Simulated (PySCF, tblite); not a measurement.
# C₅H₁₀O₂: deprotonation

What do calculations give for the deprotonation of C₅H₁₀O₂ (`CC(=O)OC(C)C`)?

Computed with tblite 0.8.0 and PySCF 2.14.0 and routines of our own; the level stands in each step. Atoms count from 0.

### 1 The starting structure

17 atoms, charge 0, multiplicity 1; geometry from: start built from the parent or by distance geometry.

### 2 Geometry optimisation with GFN2-xTB

What the job is given:

```
{"job": {"kind": "relax", "xc": "GFN2-xTB", "basis": "xTB"}, "charge": 0, "multiplicity": 1}
C      2.949400     0.099600     0.176900
C      1.498200     0.228700     0.503100
O      1.218400     0.588300     1.701400
O      0.457700    -0.038100    -0.356800
C     -0.890100     0.049700    -0.005400
C     -1.713300     1.017000    -0.803500
C     -1.561300    -1.310700     0.019500
H      3.116600    -0.498500    -0.722600
H      3.510500    -0.404900     1.010100
H      3.438300     1.060200    -0.005500
H     -0.926400     0.393900     1.052300
H     -2.721500     1.115300    -0.302700
H     -1.930400     0.557800    -1.772000
H     -1.303900     2.031900    -0.876100
H     -2.520500    -1.129400     0.582100
H     -0.959500    -1.973800     0.731900
H     -1.676300    -1.762900    -0.952500
```

Started as:

```console
$ OMP_NUM_THREADS=1 python redox_run.py task.json out
```

One launch serves the whole session: the jobs run in the order shown.

Standard output:

```text
step      E/eV     max force
  0    -651.00805    5.595
  1    -651.35056    5.591
  2    -651.53679    1.286
  3    -651.58677    0.692
  4    -651.66730    0.576
  5    -651.68824    0.478
  6    -651.71992    0.349
  7    -651.74009    0.367
  8    -651.76442    0.363
  9    -651.77919    0.283
 10    -651.79119    0.315
 11    -651.80305    0.332
 12    -651.81600    0.366
 13    -651.82584    0.240
 14    -651.83283    0.194
 15    -651.83952    0.274
 16    -651.84748    0.277
 17    -651.85555    0.269
 18    -651.86171    0.197
 19    -651.86579    0.161
 20    -651.86896    0.159
 21    -651.87202    0.140
 22    -651.87471    0.123
 23    -651.87635    0.088
 24    -651.87711    0.058
 25    -651.87750    0.049
 26    -651.87782    0.042
 27    -651.87815    0.046
 28    -651.87848    0.048
 29    -651.87875    0.042
 30    -651.87902    0.043
 31    -651.87935    0.045
 32    -651.87981    0.065
 33    -651.88042    0.064
 34    -651.88109    0.070
 35    -651.88174    0.067
 36    -651.88243    0.072
 37    -651.88324    0.086
 38    -651.88413    0.076
 39    -651.88494    0.057
 40    -651.88553    0.060
 41    -651.88594    0.052
 42    -651.88625    0.037
 43    -651.88647    0.034
 44    -651.88662    0.040
 45    -651.88675    0.037
 46    -651.88686    0.026
 47    -651.88694    0.021
 48    -651.88699    0.020
 49    -651.88704    0.019
 50    -651.88711    0.021
 51    -651.88717    0.023
 52    -651.88721    0.017
 53    -651.88724    0.012
 54    -651.88726    0.010
```

Step by step: (not every step is listed)

| step | energy from step 0 (eV) | largest force (eV/Å) |
| --- | --- | --- |
| 0 | 0.0000 | 5.5950 |
| 1 | -0.3425 | 5.5907 |
| 2 | -0.5287 | 1.2863 |
| 3 | -0.5787 | 0.6919 |
| 4 | -0.6592 | 0.5755 |
| 5 | -0.6802 | 0.4780 |
| 6 | -0.7119 | 0.3489 |
| 7 | -0.7320 | 0.3671 |
| 8 | -0.7564 | 0.3629 |
| 12 | -0.8080 | 0.3660 |
| 16 | -0.8394 | 0.2771 |
| 20 | -0.8609 | 0.1586 |
| 24 | -0.8691 | 0.0579 |
| 28 | -0.8704 | 0.0484 |
| 32 | -0.8718 | 0.0651 |
| 36 | -0.8744 | 0.0720 |
| 40 | -0.8775 | 0.0604 |
| 44 | -0.8786 | 0.0395 |
| 48 | -0.8789 | 0.0197 |
| 49 | -0.8790 | 0.0188 |
| 50 | -0.8791 | 0.0207 |
| 51 | -0.8791 | 0.0229 |
| 52 | -0.8792 | 0.0169 |
| 53 | -0.8792 | 0.0124 |
| 54 | -0.8792 | 0.0099 |

Close pairs (by a distance rule), those that changed most:

| bond | before (Å) | after (Å) | change (Å) |
| --- | --- | --- | --- |
| C1–O2 | 1.282 | 1.203 | -0.079 |
| C6–H15 | 1.144 | 1.087 | -0.057 |
| C5–H11 | 1.130 | 1.086 | -0.044 |
| C1–O3 | 1.376 | 1.333 | -0.043 |
| O3–C4 | 1.396 | 1.438 | +0.043 |
| C6–H14 | 1.127 | 1.086 | -0.041 |
| C0–H8 | 1.124 | 1.086 | -0.038 |
| C4–C5 | 1.500 | 1.524 | +0.023 |

The end geometry stands in the next job.

### 3 Vibrational analysis with GFN2-xTB

What the job is given:

```
{"job": {"kind": "ir", "xc": "GFN2-xTB", "basis": "xTB"}, "charge": 0, "multiplicity": 1}
C      2.791947     0.092543     0.066042
C      1.418727     0.240896     0.671392
O      1.200951     0.575983     1.805993
O      0.476837    -0.039239    -0.229731
C     -0.904223     0.063546     0.158039
C     -1.599266     1.013747    -0.809061
C     -1.520416    -1.330220     0.129115
H      2.734696    -0.463298    -0.864087
H      3.448425    -0.406281     0.773345
H      3.194748     1.084252    -0.129258
H     -0.934749     0.467803     1.177842
H     -2.645582     1.113504    -0.535588
H     -1.531341     0.626587    -1.822687
H     -1.131357     1.994551    -0.777514
H     -2.564673    -1.275504     0.422331
H     -0.996904    -1.989167     0.817293
H     -1.451817    -1.745641    -0.873287
```

Standard output:

```text
mode    cm-1     km/mol
  1     -28.5      0.31
  2     -22.3      3.27
  3     106.1      3.40
  4     176.0      0.01
  5     181.8      5.35
  6     230.9      3.81
  7     296.8      1.53
  8     407.1      2.28
  9     424.0      6.07
 10     462.3      1.63
 11     584.7     16.62
 12     619.0      8.73
 13     861.9      4.49
 14     925.7      7.87
 15     944.8      1.72
 16     970.1      1.09
 17     983.8      2.88
 18    1006.3     31.66
 19    1013.1     20.28
 20    1137.8    188.34
 21    1149.4     15.67
 22    1181.7      8.32
 23    1208.6    377.29
 24    1305.9      5.27
 25    1309.2      6.68
 26    1365.8     40.69
 27    1394.5     10.00
 28    1406.1      3.59
 29    1443.7      8.67
 30    1450.0      4.83
 31    1474.2      1.90
 32    1483.7      4.00
 33    1484.7      1.03
 34    1495.9      6.32
 35    1778.3    470.39
 36    2915.8     16.86
 37    3029.7      3.61
 38    3040.5      6.87
 39    3045.0     11.85
 40    3046.3     26.27
 41    3046.8     37.72
 42    3051.0      2.98
 43    3051.9      2.73
 44    3055.8     51.87
 45    3068.6     11.97
ZPE 374.827  H(298)-E 401.154  G(298)-E 286.703 kJ/mol  S 383.87 J/(mol K)
```

The strongest bands and the atoms that carry them (share of the mass-weighted mode):

| cm⁻¹ | km/mol | atoms |
| --- | --- | --- |
| 1006 | 31.7 | H9 30 %, C1 22 %, C0 18 %, H8 16 % |
| 1138 | 188.3 | C4 31 %, O3 13 %, H14 10 % |
| 1209 | 377.3 | C1 57 %, O3 20 % |
| 1366 | 40.7 | H9 27 %, H8 26 %, H7 25 %, C0 21 % |
| 1778 | 470.4 | C1 64 %, O2 35 % |
| 3046 | 26.3 | H15 41 %, H16 40 %, H13 12 % |
| 3047 | 37.7 | H12 67 %, H16 17 % |
| 3056 | 51.9 | H14 48 %, H11 44 % |

### 4 Relaxing the molecule at PBE0-D3(BJ)/ma-def2-SVP

The job, as its differences from that of step 3:

```diff
@@ -1,2 +1,2 @@
-{"job": {"kind": "ir", "xc": "GFN2-xTB", "basis": "xTB"}, "charge": 0, "multiplicity": 1}
+{"job": {"xc": "PBE0", "basis": "ma-def2-SVP", "d3": "d3bj", "grid": 1, "kind": "geom"}, "charge": 0, "multiplicity": 1}
 C      2.791947     0.092543     0.066042
```

Standard output:

```text
step   0  E = -346.39337222  max force = 0.012639
step   1  E = -346.39480932  max force = 0.003330
step   2  E = -346.39503467  max force = 0.000835
step   3  E = -346.39511441  max force = 0.001656
step   4  E = -346.39526867  max force = 0.004017
step   5  E = -346.39538502  max force = 0.002790
step   6  E = -346.39550547  max force = 0.001301
step   7  E = -346.39552519  max force = 0.000281
step   8  E = -346.39552858  max force = 0.000242
optimisation converged
```

Wall time 1.7 min (1 thread of Arm Neoverse V1, shared host); peak memory 0.71 GiB.

The steps of the relaxation:

| step | energy from step 0 (eV) | largest force component (eV/Å) |
| --- | --- | --- |
| 0 | 0.0000 | 0.6499 |
| 1 | -0.0391 | 0.1712 |
| 2 | -0.0452 | 0.0429 |
| 3 | -0.0474 | 0.0852 |
| 4 | -0.0516 | 0.2066 |
| 5 | -0.0548 | 0.1435 |
| 6 | -0.0580 | 0.0669 |
| 7 | -0.0586 | 0.0144 |
| 8 | -0.0587 | 0.0124 |

Close pairs (by a distance rule), those that changed most:

| bond | before (Å) | after (Å) | change (Å) |
| --- | --- | --- | --- |
| C6–H14 | 1.086 | 1.100 | +0.014 |
| C5–H11 | 1.086 | 1.100 | +0.014 |
| C6–H16 | 1.087 | 1.101 | +0.014 |
| C5–H12 | 1.087 | 1.101 | +0.014 |
| C0–H9 | 1.088 | 1.101 | +0.013 |
| C5–H13 | 1.087 | 1.100 | +0.012 |
| C0–H7 | 1.085 | 1.097 | +0.012 |
| C6–H15 | 1.087 | 1.099 | +0.012 |

The final coordinates are the input of the step that follows.

| at the end point | value |
| --- | --- |
| point group (found at 0.08 Å tolerance) | C1 |
| rotational constants (GHz, main isotopes) | 4.780, 1.693, 1.466 |
| dipole moment (D) | 1.99 |

### 5 Single point (C5H10O2): wB97X-D3(BJ)/ma-def2-TZVP

Geometry: PBE0-D3(BJ)/ma-def2-SVP.

What the job is given:

```
{"job": {"kind": "sp", "xc": "wB97X", "basis": "ma-def2-TZVP", "d3": "d3bj", "grid": 2}, "charge": 0, "multiplicity": 1}
C      2.784076     0.069240     0.061449
C      1.402530     0.012251     0.644889
O      1.160450    -0.131282     1.817778
O      0.462711     0.175902    -0.292906
C     -0.914833     0.190362     0.125688
C     -1.663190     1.021801    -0.892709
C     -1.427934    -1.231472     0.242360
H      2.793922    -0.243309    -0.989917
H      3.460024    -0.552143     0.661326
H      3.140949     1.109763     0.114424
H     -0.951521     0.671642     1.116358
H     -2.724731     1.095847    -0.614042
H     -1.599738     0.565898    -1.892733
H     -1.249521     2.039030    -0.949278
H     -2.482971    -1.227242     0.555007
H     -0.854303    -1.794178     0.991857
H     -1.356762    -1.749460    -0.726617
```

Standard output:

```text
coarse grid: 13808 points
cycle   1  E = -347.1346482484  dE =  1.127e+00  |g| = 9.423e-01  |ddm| = 2.884e+00
cycle   2  E = -347.0717712738  dE =  6.288e-02  |g| = 1.194e+00  |ddm| = 1.558e+00
cycle   3  E = -347.3046618636  dE = -2.329e-01  |g| = 1.195e-01  |ddm| = 8.528e-01
cycle   4  E = -347.3065796758  dE = -1.918e-03  |g| = 6.796e-02  |ddm| = 1.123e-01
cycle   5  E = -347.3073703160  dE = -7.906e-04  |g| = 1.144e-02  |ddm| = 6.155e-02
cycle   6  E = -347.3074027185  dE = -3.240e-05  |g| = 3.842e-03  |ddm| = 1.817e-02
cycle   7  E = -347.3074074711  dE = -4.753e-06  |g| = 9.646e-04  |ddm| = 7.534e-03
final grid: 132176 points
cycle   8  E = -347.2967588856  dE = -6.747e-05  |g| = 6.608e-03  |ddm| = 7.192e-02
cycle   9  E = -347.2967588140  dE =  7.159e-08  |g| = 6.841e-03  |ddm| = 1.027e-02
cycle  10  E = -347.2967661992  dE = -7.385e-06  |g| = 5.223e-04  |ddm| = 4.030e-03
cycle  11  E = -347.2967662419  dE = -4.273e-08  |g| = 3.139e-04  |ddm| = 9.766e-04
cycle  12  E = -347.2967662603  dE = -1.844e-08  |g| = 9.128e-05  |ddm| = 3.189e-04
cycle  13  E = -347.2967662619  dE = -1.601e-09  |g| = 2.949e-05  |ddm| = 9.138e-05
converged SCF energy = -347.2967662619
```

It took 25 s on 1 thread of Arm Neoverse V1, shared host; peak memory 1.3 GiB.

### 6 Geometry optimisation with GFN2-xTB

This step treats C5H9O2−, `C=C([O-])OC(C)C`.

What the job is given:

```
{"job": {"kind": "relax", "xc": "GFN2-xTB", "basis": "xTB"}, "charge": -1, "multiplicity": 1}
C      2.800300     0.063100     0.056200
C      1.391800     0.020900     0.621900
O      1.177900    -0.138900     1.821000
O      0.460200     0.190500    -0.313500
C     -0.918100     0.186500     0.137000
C     -1.674200     1.020100    -0.901500
C     -1.427500    -1.225600     0.231400
H      3.471500    -0.543100     0.666400
H      3.150000     1.102900     0.113200
H     -0.960900     0.669000     1.121700
H     -2.731600     1.091900    -0.620900
H     -1.608200     0.559200    -1.892900
H     -1.260700     2.041400    -0.932700
H     -2.475600    -1.229200     0.546100
H     -0.861800    -1.777300     0.992400
H     -1.363100    -1.747600    -0.705600
```

Standard output:

```text
step      E/eV     max force
  0    -640.92399    4.861
  1    -641.24389    1.755
  2    -641.32264    1.065
  3    -641.39423    1.063
  4    -641.59023    2.063
  5    -641.72933    2.362
  6    -641.92515    1.715
  7    -642.09938    1.848
  8    -642.23561    1.595
  9    -642.31176    1.020
 10    -642.37225    0.789
 11    -642.41164    0.555
 12    -642.43854    0.472
 13    -642.45761    0.317
 14    -642.46940    0.327
 15    -642.47688    0.339
 16    -642.48447    0.296
 17    -642.49265    0.302
 18    -642.49980    0.210
 19    -642.50473    0.144
 20    -642.50699    0.134
 21    -642.50841    0.084
 22    -642.50937    0.067
 23    -642.51013    0.071
 24    -642.51078    0.089
 25    -642.51137    0.067
 26    -642.51190    0.054
 27    -642.51250    0.067
 28    -642.51326    0.097
 29    -642.51422    0.124
 30    -642.51533    0.111
 31    -642.51650    0.077
 32    -642.51762    0.086
 33    -642.51857    0.073
 34    -642.51931    0.070
 35    -642.51993    0.068
 36    -642.52057    0.069
 37    -642.52134    0.090
 38    -642.52222    0.087
 39    -642.52314    0.089
 40    -642.52406    0.093
 41    -642.52493    0.085
 42    -642.52578    0.080
 43    -642.52663    0.074
 44    -642.52745    0.067
 45    -642.52823    0.072
 46    -642.52895    0.064
 47    -642.52967    0.076
 48    -642.53034    0.128
 49    -642.53076    0.083
 50    -642.53171    0.066
 51    -642.53266    0.109
 52    -642.53363    0.118
 53    -642.53507    0.158
 54    -642.53686    0.171
 55    -642.53872    0.109
 56    -642.53858    0.250
 57    -642.53962    0.338
 58    -642.54118    0.074
 59    -642.54178    0.077
 60    -642.54259    0.215
 61    -642.54332    0.169
 62    -642.54457    0.106
 63    -642.54538    0.104
 64    -642.54724    0.094
 65    -642.54772    0.277
 66    -642.54893    0.151
 67    -642.54966    0.069
 68    -642.55007    0.090
 69    -642.55061    0.102
 70    -642.55112    0.116
 71    -642.55175    0.088
 72    -642.55219    0.126
 73    -642.55253    0.083
 74    -642.55283    0.067
 75    -642.55315    0.060
 76    -642.55344    0.047
 77    -642.55378    0.036
 78    -642.55405    0.032
 79    -642.55420    0.032
 80    -642.55428    0.023
 81    -642.55436    0.022
 82    -642.55445    0.021
 83    -642.55452    0.022
 84    -642.55457    0.020
 85    -642.55464    0.026
 86    -642.55477    0.032
 87    -642.55496    0.031
 88    -642.55517    0.038
 89    -642.55539    0.040
 90    -642.55561    0.038
 91    -642.55586    0.036
 92    -642.55616    0.033
 93    -642.55644    0.031
 94    -642.55665    0.027
 95    -642.55677    0.024
 96    -642.55688    0.023
 97    -642.55702    0.028
 98    -642.55720    0.038
 99    -642.55734    0.034
100    -642.55740    0.019
101    -642.55743    0.015
102    -642.55746    0.015
103    -642.55751    0.016
104    -642.55758    0.017
105    -642.55764    0.017
106    -642.55768    0.017
107    -642.55772    0.018
108    -642.55778    0.023
109    -642.55785    0.025
110    -642.55792    0.020
111    -642.55795    0.013
112    -642.55797    0.010
113    -642.55799    0.013
114    -642.55802    0.013
115    -642.55805    0.013
116    -642.55808    0.014
117    -642.55810    0.013
118    -642.55812    0.011
119    -642.55815    0.013
120    -642.55818    0.013
121    -642.55822    0.017
122    -642.55826    0.018
123    -642.55832    0.020
124    -642.55841    0.020
125    -642.55853    0.023
126    -642.55865    0.031
127    -642.55874    0.028
128    -642.55879    0.024
129    -642.55882    0.013
130    -642.55884    0.007
```

Relaxation path: (not every step is listed)

| step | energy from step 0 (eV) | largest force (eV/Å) |
| --- | --- | --- |
| 0 | 0.0000 | 4.8607 |
| 1 | -0.3199 | 1.7548 |
| 2 | -0.3986 | 1.0653 |
| 3 | -0.4702 | 1.0634 |
| 4 | -0.6662 | 2.0626 |
| 5 | -0.8053 | 2.3615 |
| 6 | -1.0012 | 1.7153 |
| 7 | -1.1754 | 1.8477 |
| 8 | -1.3116 | 1.5947 |
| 19 | -1.5807 | 0.1437 |
| 30 | -1.5913 | 0.1113 |
| 41 | -1.6009 | 0.0853 |
| 52 | -1.6096 | 0.1183 |
| 63 | -1.6214 | 0.1041 |
| 74 | -1.6288 | 0.0665 |
| 85 | -1.6306 | 0.0258 |
| 96 | -1.6329 | 0.0232 |
| 107 | -1.6337 | 0.0184 |
| 118 | -1.6341 | 0.0107 |
| 125 | -1.6345 | 0.0230 |
| 126 | -1.6347 | 0.0305 |
| 127 | -1.6347 | 0.0276 |
| 128 | -1.6348 | 0.0244 |
| 129 | -1.6348 | 0.0127 |
| 130 | -1.6349 | 0.0075 |

Distances of close pairs at the start and the end, largest changes first:

| bond | before (Å) | after (Å) | change (Å) |
| --- | --- | --- | --- |
| C0–C1 | 1.518 | 1.349 | -0.170 |
| C1–O3 | 1.331 | 1.473 | +0.142 |
| O3–C4 | 1.450 | 1.393 | -0.057 |
| C4–C6 | 1.504 | 1.535 | +0.031 |
| C0–H8 | 1.099 | 1.076 | -0.022 |
| C1–O2 | 1.228 | 1.248 | +0.019 |
| C6–H15 | 1.075 | 1.090 | +0.015 |
| C5–H12 | 1.102 | 1.087 | -0.015 |

The next job starts from the end point, and lists it.

(Continued in part 2 of 3.)
